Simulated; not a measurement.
A first try at the interaction energy of a dimer with the counterpoise correction of BrHSi, SMILES [SiH]Br, using the Python package of the program (0.2.0).

`brhsi.py`
```python
"""Interaction energy of two BrHSi molecules, with the counterpoise correction."""

import dft as az

FIRST = [
    ("Si", (-0.5005, 0.4135, -0.2374)),
    ("Br", (1.3847, 0.5447, 0.8198)),
    ("H", (-0.8843, -0.9583, -0.5825)),
]
SECOND = [
    ("Si", (-3.2277, -2.6289, 1.8429)),
    ("Br", (-3.374, -1.6141, 3.7501)),
    ("H", (-2.2862, -1.9972, 0.914)),
]

def energy(atoms, ghosts=()):
    molecule = az.Crystal.molecule()
    for symbol, xyz in atoms:
        molecule = molecule.atom(symbol, xyz)
    calc = molecule.calculation().basis("def2-SVP").functional("pbe")
    deck = calc.input()
    if ghosts:
        deck = deck.set(az.key.basis.gaussian.ghost_atoms, [{"symbol": s, "position_ang": list(xyz)} for s, xyz in ghosts])
    return az.Session.from_dict(deck).plan().execute().report["free_energy_ev"]

# ghost atoms carry the functions of the partner
both = energy(FIRST + SECOND)
alone = energy(FIRST) + energy(SECOND)
ghosted = energy(FIRST, SECOND) + energy(SECOND, FIRST)
print(f"dimer {both:.6f} eV")
print(f"interaction, uncorrected   {96.485332 * (both - alone):8.3f} kJ/mol")
print(f"interaction, counterpoise  {96.485332 * (both - ghosted):8.3f} kJ/mol")
print(f"basis-set superposition    {96.485332 * (alone - ghosted):8.3f} kJ/mol")
```

```console
$ python brhsi.py
Traceback (most recent call last):
  File "brhsi.py", line 27, in <module>
    both = energy(FIRST + SECOND)
  File "brhsi.py", line 20, in energy
    calc = molecule.calculation().basis("def2-SVP").functional("pbe")
           ~~~~~~~~~~~~~~~~~~~~~~~~~~~~^^^^^^^^^^^^
  ...
dft.errors.InputError: .basis: cutoff (an energy: a number in eV, or e.g. 30 * az.Ry) is a number, got 'def2-SVP'
```
(Library frames cut from the traceback.)

What is wrong, and how is it mended?

The fault: the basis name must go under gaussian=. The correction:

```diff
--- before
+++ after
@@ -19,3 +19,7 @@
         molecule = molecule.atom(symbol, xyz)
-    calc = molecule.calculation().basis("def2-SVP").functional("pbe")
+    calc = (
+        molecule.calculation()
+        .basis(gaussian="def2-SVP")
+        .functional("pbe")
+    )
     deck = calc.input()
```

After the fix:

```console
$ python brhsi.py
dimer -155827.603055 eV
interaction, uncorrected     -4.884 kJ/mol
interaction, counterpoise    -3.763 kJ/mol
basis-set superposition       1.121 kJ/mol
```

Total energies depend on the basis set; only differences at equal settings carry meaning. The dimer is a generated trial pose of unrelaxed monomers, not a minimum, so the figure is no binding energy, and the basis set is small. This level lacks the dispersion part of the attraction (electrostatics and induction are there), which can decide the sign where the interaction is weak. The whole script took 8.7 s on 1 thread of Arm Neoverse V2, with other jobs on the host, peak memory 0.2 GiB.

(Lines on the test bed's own set-up are left out of the output.)
